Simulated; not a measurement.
# In2O: properties of a relaxed candidate

Aim: for this structure of In2O, compute bands, density of states and charges.

Computed with an electronic-structure code (DFT PBE, scalar-relativistic, plane waves, PAW, unless a step's input says otherwise).

1 further run of the same task is left out (set aside as unsound or not needed).

**1. Starting point**

It takes space group Fd-3m (No. 227, cubic). Conventional cell: a = 8.342 Å, b = 8.342 Å, c = 8.342 Å, α = 90.00°, β = 90.00°, γ = 90.00°. Around In (site symmetry -3m) lie 6 In at 2.95 Å and 6 O at 3.46 Å. Around O (site symmetry -43m) lie 12 In at 3.46 Å.

Structure file:

```
CELL_PARAMETERS angstrom
0.00000 4.17096 4.17096
4.17096 0.00000 4.17096
4.17096 4.17096 0.00000
ATOMIC_POSITIONS crystal
In 0.12500 0.12500 0.12500
In 0.62500 0.12500 0.12500
In 0.12500 0.12500 0.62500
In 0.12500 0.62500 0.12500
O 0.50000 0.50000 0.50000
O 0.75000 0.75000 0.75000
```

It is the end of an earlier relaxation with the same method, from a database cell with other species swapped in; it is a trial structure. At a tolerance of 0.05 Å it has space group Fd-3m (No. 227); it has 24.19 Å³/atom, an uncorrected energy of +0.63 eV/atom over the elements.

**2. Bands, states and charges**

Contents of input.yaml:

```yaml
crystal:
  lattice:
    - [0.0, 4.1709583833, 4.1709583833]
    - [4.1709583833, 0.0, 4.1709583833]
    - [4.1709583833, 4.1709583833, 0.0]
  atoms:
    - { symbol: In, position: [0.125, 0.125, 0.125] }
    - { symbol: In, position: [0.625, 0.125, 0.125] }
    - { symbol: In, position: [0.125, 0.125, 0.625] }
    - { symbol: In, position: [0.125, 0.625, 0.125] }
    - { symbol: O, position: [0.5, 0.5, 0.5], spin: 0.63 }
    - { symbol: O, position: [0.75, 0.75, 0.75], spin: 0.63 }
basis:
  ecutwfc: 420
kpoints:
  mp_grid: { grid: [8, 8, 8] }
  band_path:
    path:
      - [[0.0, 0.0, 0.0], [0.5, 0.0, 0.5], [0.625, 0.25, 0.625]]
      - [[0.375, 0.375, 0.75], [0.0, 0.0, 0.0], [0.5, 0.5, 0.5], [0.5, 0.25, 0.75], [0.5, 0.0, 0.5]]
    npoints: 14
hamiltonian:
  xc: pbe
scf:
  occupations: { method: gaussian, width: 0.1 }
  n_extra_bands: 15
output:
  forces: true
  stress: true
  eigenvalues: true
  populations: true
  dos: { projected: true, de: 0.02, nscf_kmesh: { grid: [10, 10, 10] } }
  bader: true
  write_density: true
  write_potential: true
  elf: true
  volumetric_format: npy
magnetization:
  spin_polarized: true
checkpoint:
  read: start.run
  write: ck
  compress: false
  write_wavefunctions: false
  write_every: 100000
```

The run is started by

```console
dft run input.yaml --threads 1 --pin off --max-ram 2048MiB --backend cpu --events-out ev --progress --plain --runs-dir out
```

Log:

```text
Warning: checkpoint.read: spin seed differs: saved a6f68a4aa694…, current b150d21bed3b…; the loaded state replaces the seed-built initial guess (but the starting_ns of a DFT+U solve that opens without the state's occupation matrices), so the run may converge into the producing seed's basin, or, where the symmetry group that follows from this deck's starting moments and starting_ns does not hold the saved magnetisation, lose that magnetisation at its first build. Where atoms have moved since the state was saved, this difference can also decide whether moments are moved with them. A self-consistent run of this deck without the state starts from its starting moments and, under a DFT+U term, its starting_ns
Warning: RAYON_NUM_THREADS=1 ignored (pool sized by the plan → 1); use --threads N
scf.n_extra_bands = 15 over 32 filled bands (N_el = 64.0): the run solves 47 bands
Engine: dft, aarch64-unknown-linux-gnu
Pseudopotentials: kind: paw
Pseudopotential: In, paw, valence charge 13, recommended cutoff 420 eV (normal), In.paw
Pseudopotential: O, paw, valence charge 6, recommended cutoff 420 eV (normal), O.paw
Functional definition: PBE
  parameter kappa = 0.804
  parameter beta = 0.06672455060314922
  exchange = pbe_x(kappa = kappa, mu = beta*pi^2/3)
  correlation = pbe_c(beta = beta)
Crystal: 6 atoms, lattice volume = 145.123 Å³
Basis set: ecut = 420 eV, 2741 PW (Γ), exchange–correlation on 80×80×80 points (8 copies of the dense FFT grid, shifted against one another)
Bands: 47, of which v1, the nominal top of the filled ones, is band 32 counted from 1 (31 counted from 0)
Symmetry: 48 space group operations
Space group: Fd-3m (ITA 227), of the structure as read, at distance tolerance 5.3e-5 Å
Magnetic group: BNS 227.128 (UNI 1630), of the structure as read, at distance tolerance 5.3e-5 Å
k-points: 29 of 512
Non-local potential: In, projectors of the file, l = 0: 2, l = 1: 2, l = 2: 2, l = 3: 2
Non-local potential: O, projectors of the file, l = 0: 2, l = 1: 2, l = 2: 1
PAW form: soft (Blöchl's): semilocal exchange-correlation on the pseudo side does not see the compensation charge
PAW one-centre angular grid: In, 590 points (default); XC on 64 Gauss nodes
PAW one-centre angular grid: O, 110 points (default); XC on 64 Gauss nodes
Initial density: read from a saved state, or passed on in memory by an earlier SCF of this step, an earlier step, the calling program or the single point that the run made first
Stability of the state it starts from, as read at its close in the collinear treatment: not read negative (Ritz values of 1 − χ₀K, real part plus size of imaginary part, from 0.83 to 1.1, by its mixing steps under the symmetry group of the SCF that read it); its run was given moments
Starting moments: Σ|m| = 1.26 μB on 2 of 6 sites; this step starts from the density that it was given
Initial wavefunctions: pseudopotential atomic-orbital guess
Functional: x = pbe(κ = 0.804, μ = 0.2195149727645171), c = pbe(β = 0.06672455060314922)
iter 1 solved again at ethr=1.27e-7 eV; its pass at ethr=3.10e-3 eV (dr2=8.14e-5 eV) is discarded
SCF iter   1: F=—  HF=-23517.567633 eV  |F-HF|=—  |Δ(HF+E_count)|=         —  Δρ=1.79e-7 (↑1.79e-7 ↓1.55e-7)  dr2=5.40e-11  dr2_m=9.13e-12  M=0.849 μB ∫|m|=1.472 μB  β_m=0.30  ethr=1.27e-7  ⟨swp⟩=3.1  Hψ=19841  notcnv=0
eigensolver tolerance schedule: the retry pair's looser diagonalisation over-reported the residual by 1508764.53 of it (diagonalisation noise at an unbounded share of the residual, at the tolerance the schedule requests for it); recorded, not acted on — ethr = c·dr2/N_el stays at c = 1.0e-1
preconditioner: auto → Kerker (q_TF=auto, 2.380 Å⁻¹)  [metal: Δε(μ)=0.002 eV  Ē_g=16.690 eV  σ=0.100 eV  W_gap=0.01  n_scr=26 (ndim 8)  ℏωp=24.7 eV  f_vac=0.000  D(μ)=8.19/eV (n_scr^D=64)]
spin=Collinear: Kerker preconditioning applied to the charge; magnetization (m = ρ↑ − ρ↓) channel mixes plain (no charge-response kernel on spin).
SCF iter   2: F=-23517.567633 eV  HF=-23517.567633 eV  |F-HF|=9.46e-11  |Δ(HF+E_count)|=   4.22e-9  Δρ=2.02e-7 (↑2.02e-7 ↓6.57e-8)  dr2=1.19e-10  dr2_m=7.59e-12  M=0.849 μB ∫|m|=1.472 μB  ethr=1.00e-12  ⟨swp⟩=11.9  Hψ=18206  notcnv=0
SCF 1 converged in 2 iterations: F = -23517.567633 eV  dr2 = 1.19e-10
NSCF: frozen V_eff on 86 k-points
NSCF: frozen V_eff on 47 k-points
SCF converged after 2 iterations
Magnetization: 0.8494 μB (32.4247 up, 31.5753 down)
Absolute magnetization: 1.4718 μB (∫|ρ↑−ρ↓|, with the PAW one-centre terms)
Spin contamination: 0.1063 ħ² per cell (⟨S²⟩ above its minimum at these occupations)
Per-site moments (μB) at R_I (Å): [(-0.02412126565767162, 1.2165915947123027), (-0.02412126565767146, 1.2165915947123027), (-0.02412126565767151, 1.2165915947123027), (-0.02412126565767157, 1.2165915947123027), (0.577241775739683, 1.4265800972768257), (0.5772417757396832, 1.4265800972768257)]
Free energy (F): -23517.567633 eV
Harris-Foulkes:  -23517.567633 eV  (|F-HF|=9.46e-11)
Internal energy: -23517.526686 eV  (E = F + TS)
E sigma→0 (E₀):  -23517.547159 eV
Entropy (-TS):   -0.040947 eV (-6.825 meV/atom)
Fermi energy:    6.389681 eV
--- Per-component energies (eV) ---
  E_band       = -286.905643
  E_kinetic    = 1298.143501
  E_local      = -5741.847166  (includes V_loc(G=0)·N_el)
  E_nonlocal   = 1561.802502
  E_hartree    = 2217.538034
  E_xc         = -1006.584973
  E_vxc        = -580.873564  (∫ρ·V_xc dr)
  E_paw        = -16918.993434  (= ΣΔE_a)
  E_vpaw       = -1259.211584  (= ΣTr[D̂ρ^β])
  E_aug_tail   = 0.004592  (compensation charges beyond the density's cutoff)
  E_ewald      = -4927.589741
  E_smearing   = -0.040947  (= −TS)
  E_closure    = 0.000000  (closes the sum)
  Σ components = -23517.567633   (vs F -23517.567633, Δ=0.00e0)
--- Forces (eV/Å), atoms counted from 1 ---
  atom   1  In     0.00000000    -0.00000000    -0.00000000
  atom   2  In     0.00000000    -0.00000000    -0.00000000
  atom   3  In     0.00000000    -0.00000000     0.00000000
  atom   4  In     0.00000000    -0.00000000     0.00000000
  atom   5  O      0.00000000     0.00000000    -0.00000000
  atom   6  O      0.00000000     0.00000000     0.00000000
  max |Σ_I F_I| component: 4.39e-18 eV/Å
--- Stress (GPa, compression-positive) ---
       -0.002623      -0.000000      -0.000000
        0.000000      -0.002623       0.000000
       -0.000000       0.000000      -0.002623
  P = ⅓ Tr σ = -0.0026 GPa (-0.026 kbar)
--- Band table (eV; the first three rows and the last of 58) ---
  k-point 0 ↑: bands = ["-9.4260", "-9.2550", "-9.0016", "-8.6824", "-8.6824", "-8.6824", "-8.6258", "-8.6258", "-8.2627", "-8.2627", "-8.2627", "-8.0181", "-8.0181", "-8.0181", "-7.9909", "-7.9909", "-7.9473", "-7.9473", "-7.9473", "-7.7210", "-7.7210", "-7.7210", "-1.8461", "2.8056", "4.5549", "4.5549", "4.5549", "4.5673", "4.5673", "4.5673", "5.2474", "5.2474", "5.2474", "7.1692", "7.1692", "7.1692", "8.0340", "8.0340", "12.7825", "15.0632", "15.0632", "15.0632", "16.2503", "16.2503", "16.2503", "17.1604", "17.1604"]
  k-point 1 ↑: bands = ["-9.4193", "-9.2622", "-8.9766", "-8.6742", "-8.6658", "-8.6658", "-8.6090", "-8.6090", "-8.2585", "-8.2547", "-8.2547", "-8.0257", "-8.0257", "-8.0183", "-7.9956", "-7.9956", "-7.9811", "-7.9496", "-7.9496", "-7.7540", "-7.7540", "-7.7211", "-1.7940", "2.3302", "4.1081", "4.2216", "4.2216", "4.9468", "4.9468", "5.1055", "5.1055", "5.1671", "5.6719", "7.2016", "7.2482", "7.2482", "8.2645", "8.2645", "13.0417", "14.8221", "15.0888", "15.0888", "15.5502", "15.5502", "16.3047", "16.4385", "17.0816"]
  k-point 2 ↑: bands = ["-9.4020", "-9.2806", "-8.9140", "-8.6453", "-8.6453", "-8.6446", "-8.5354", "-8.5354", "-8.2486", "-8.2315", "-8.2315", "-8.0746", "-8.0560", "-8.0560", "-8.0188", "-8.0018", "-8.0018", "-7.9606", "-7.9606", "-7.8383", "-7.8383", "-7.7211", "-1.6435", "1.4639", "3.9847", "3.9847", "4.0904", "4.8083", "4.8083", "5.2962", "5.2962", "5.4192", "5.9784", "7.4264", "7.4264", "7.9934", "8.8810", "8.8810", "13.6336", "13.8578", "13.8578", "14.3060", "15.1229", "15.6805", "15.6805", "16.4455", "17.0958"]
  k-point 28 ↓: bands = ["-8.5977", "-8.5977", "-8.5882", "-8.5882", "-8.4848", "-8.4848", "-8.3472", "-8.3472", "-8.2656", "-8.2656", "-8.1754", "-8.1754", "-8.1447", "-8.1447", "-8.0873", "-8.0873", "-8.0219", "-8.0219", "-7.9631", "-7.9631", "-7.9403", "-7.9403", "-0.5968", "-0.5968", "2.8202", "2.8202", "5.2091", "5.2091", "6.3579", "6.3579", "6.3837", "6.3837", "7.8130", "7.8130", "8.2143", "8.2143", "10.9394", "10.9394", "11.2470", "11.2470", "14.0188", "14.0188", "14.6847", "14.6847", "16.0402", "16.0402", "16.7539"]
--- Löwdin populations: 6 sites ---
  site symbol       q [e]    m [muB]
     0     In     12.6604    -0.0858
     1     In     12.6604    -0.0858
     2     In     12.6604    -0.0858
     3     In     12.6604    -0.0858
     4      O      6.5578     0.6045
     5      O      6.5578     0.6045
  spilling = 0.003791 (of n_electrons = 64.000000)
--- Bader charges: 6 sites ---
  site symbol  charge [e]  shift [e]    m [muB]
     0     In      0.4052     0.0000    -0.0730
     1     In      0.4052     0.0000    -0.0730
     2     In      0.4052     0.0000    -0.0730
     3     In      0.4052     0.0000    -0.0730
     4      O     -0.8103     0.0000     0.5706
     5      O     -0.8103     0.0000     0.5706
  estimated error of the sums over rays = 8.2e-5 e
```

It took 96 s on 1 thread of Arm Neoverse V2, shared host; peak memory 0.73 GiB.

start.run is the saved state of the run that this one goes on from.

Site by site:

| atom | moment in the atom's sphere (μB) | Löwdin electrons | Bader charge (e) | Bader volume (Å³) |
| --- | --- | --- | --- | --- |
| In1 | -0.02 | 12.66 | +0.41 | 25.2 |
| In2 | -0.02 | 12.66 | +0.41 | 25.2 |
| In3 | -0.02 | 12.66 | +0.41 | 25.2 |
| In4 | -0.02 | 12.66 | +0.41 | 25.2 |
| O5 | 0.58 | 6.56 | -0.81 | 22.1 |
| O6 | 0.58 | 6.56 | -0.81 | 22.1 |

The Löwdin counts miss 0.24 of the 64 electrons, which the atomic orbitals do not span, so they are no charges.

From bands.tsv, the levels nearest the Fermi level at the path's corners, in eV from the Fermi level:

```tsv
point	band 29 dn	band 30 dn	band 31 dn	band 32 dn	band 33 up	band 33 dn	band 34 up	band 34 dn
Γ	-1.50	-1.50	-0.52	-0.52	-1.14	-0.52	0.78	1.21
X	-0.07	-0.07	0.02	0.02	0.10	0.45	0.10	0.45
U	-0.24	-0.21	-0.02	0.01	0.38	0.76	1.33	1.46
K	-0.24	-0.21	-0.02	0.01	0.38	0.76	1.33	1.46
Γ	-1.50	-1.50	-0.52	-0.52	-1.14	-0.52	0.78	1.21
L	-1.47	-0.32	-0.05	-0.05	-0.48	0.22	1.30	1.50
W	-0.03	-0.03	-0.01	-0.01	1.22	1.42	1.22	1.42
X	-0.07	-0.07	0.02	0.02	0.10	0.45	0.10	0.45
```

States per cell in windows of 1 eV, from dos.tsv and pdos.tsv (zero at the Fermi level):

| from | to | total | In 5s | In 5p | O 2p |
| --- | --- | --- | --- | --- | --- |
| -8 | -7 | 1.75 | 1.07 | 0.60 | 0.02 |
| -7 | -6 | 1.11 | 0.48 | 0.59 | 0.01 |
| -6 | -5 | 0.72 | 0.27 | 0.42 | 0.00 |
| -5 | -4 | 0.17 | 0.05 | 0.12 | 0.00 |
| -4 | -3 | 2.75 | 1.21 | 1.17 | 0.29 |
| -3 | -2 | 1.45 | 0.62 | 0.54 | 0.26 |
| -2 | -1 | 4.73 | 0.34 | 1.29 | 3.02 |
| -1 | 0 | 7.19 | 0.67 | 0.71 | 5.70 |
| 0 | 1 | 2.69 | 0.30 | 0.99 | 1.32 |
| 1 | 2 | 3.11 | 0.20 | 2.07 | 0.74 |
| 2 | 3 | 2.60 | 0.30 | 2.00 | 0.20 |
| 3 | 4 | 2.12 | 0.35 | 1.55 | 0.13 |
| 4 | 5 | 2.04 | 0.46 | 1.39 | 0.06 |
| 5 | 6 | 2.00 | 0.40 | 1.40 | 0.04 |

A further 44 or so states lie below the table's range.

Axes a, b and c in the maps are those of this run's conventional cell (a, b, c = 8.342, 8.342, 8.342 Å).

Density in a lattice plane of the grid's cell (edges 8.34 and 8.34 Å, at 0.125 of the third edge), which holds In.

Ten even steps from ' ' (0.03 e/Å³) to '@' (10.03 e/Å³):
```
                                        ..::..  
                                      ..**@@**..
                                      ..**@@**..
                                        ..::..  
                                                
                            ..::..              
                          ..**@@**..            
                          ..**@@**..            
                            ..::..              
                                                
                ..::..                          
              ..**@@**..                        
              ..**@@**..                        
                ..::..                          
                                                
    ..::..                                      
  ..**@@**..                                    
  ..**@@**..                                    
    ..::..                                      
                                                
```
Columns run along the first of these edges and rows up along the second, over one cell in 24 and 20 even steps from the bottom left corner. Atoms in the plane (fractional): In at (0.12, 0.12), In at (0.62, 0.62), In at (0.38, 0.38), In at (0.88, 0.88).

ELF in the same plane.

Values, 12 rows by 12 columns:
```
0.25 0.23 0.12 0.06 0.02 0.12 0.29 0.13 0.12 0.26 0.08 0.09
0.25 0.12 0.13 0.28 0.11 0.02 0.06 0.12 0.23 0.26 0.07 0.08
0.21 0.06 0.28 0.55 0.28 0.06 0.21 0.26 0.26 0.31 0.26 0.26
0.06 0.02 0.11 0.28 0.13 0.12 0.25 0.08 0.07 0.26 0.23 0.12
0.29 0.12 0.02 0.06 0.12 0.23 0.25 0.09 0.08 0.26 0.12 0.13
0.56 0.29 0.06 0.21 0.25 0.25 0.32 0.25 0.25 0.21 0.06 0.29
0.29 0.13 0.12 0.26 0.08 0.09 0.25 0.23 0.12 0.06 0.02 0.12
0.06 0.12 0.23 0.26 0.07 0.08 0.25 0.12 0.13 0.28 0.11 0.02
0.21 0.26 0.26 0.31 0.26 0.26 0.21 0.06 0.28 0.55 0.28 0.06
0.25 0.08 0.07 0.26 0.23 0.12 0.06 0.02 0.11 0.28 0.13 0.12
0.25 0.09 0.08 0.26 0.12 0.13 0.29 0.12 0.02 0.06 0.12 0.23
0.32 0.25 0.25 0.21 0.06 0.29 0.56 0.29 0.06 0.21 0.25 0.25
```
Columns run along the first of these edges and rows up along the second, over one cell in 12 and 12 even steps from the bottom left corner. Atoms in the plane (fractional): In at (0.12, 0.12), In at (0.62, 0.62), In at (0.38, 0.38), In at (0.88, 0.88).

Both are smooth fields of the valence electrons: close to the nuclei they are not physical.

Spin density (up less down) in a lattice plane of the grid's cell (edges 8.34 and 8.34 Å, at 0.125 of the third edge), which holds In.

Ten even steps from ' ' (-0.01 e/Å³) to '@' (0.02 e/Å³):
```
..............::::::==**##++--::......::::::::::
..........::::::::::--------::........::..  ..::
........::--------::::::::::..........::..  ..::
......::--**##**==::::::..............::::::::::
....::::==%%@@%%==::::..........................
..::::::==**##**--::......::::::::::............
::::::::--------::........::..  ..::..........::
------::::::::::..........::..  ..::........::--
##**==::::::..............::::::::::......::--++
@@##==::::..............................::::==##
##++--::......::::::::::..............::::::==**
----::........::..  ..::..........::::::::::----
::::..........::..  ..::........::--------::::::
..............::::::::::......::--**##**==::::::
............................::::==%%@@%%==::::..
..::::::::::..............::::::==**##**--::....
..::..  ..::..........::::::::::--------::......
..::..  ..::........::--------::::::::::........
..::::::::::......::--++##**==::::::............
................::::==##@@##==::::..............
```
Columns run along the first of these edges and rows up along the second, over one cell in 24 and 20 even steps from the bottom left corner. Atoms in the plane (fractional): In at (0.12, 0.12), In at (0.62, 0.62), In at (0.38, 0.38), In at (0.88, 0.88).

The highest ELF values outside the cores: 0.83 in the shell around O, 0.6 Å from O.

(Part 1 of 2 ends here.)
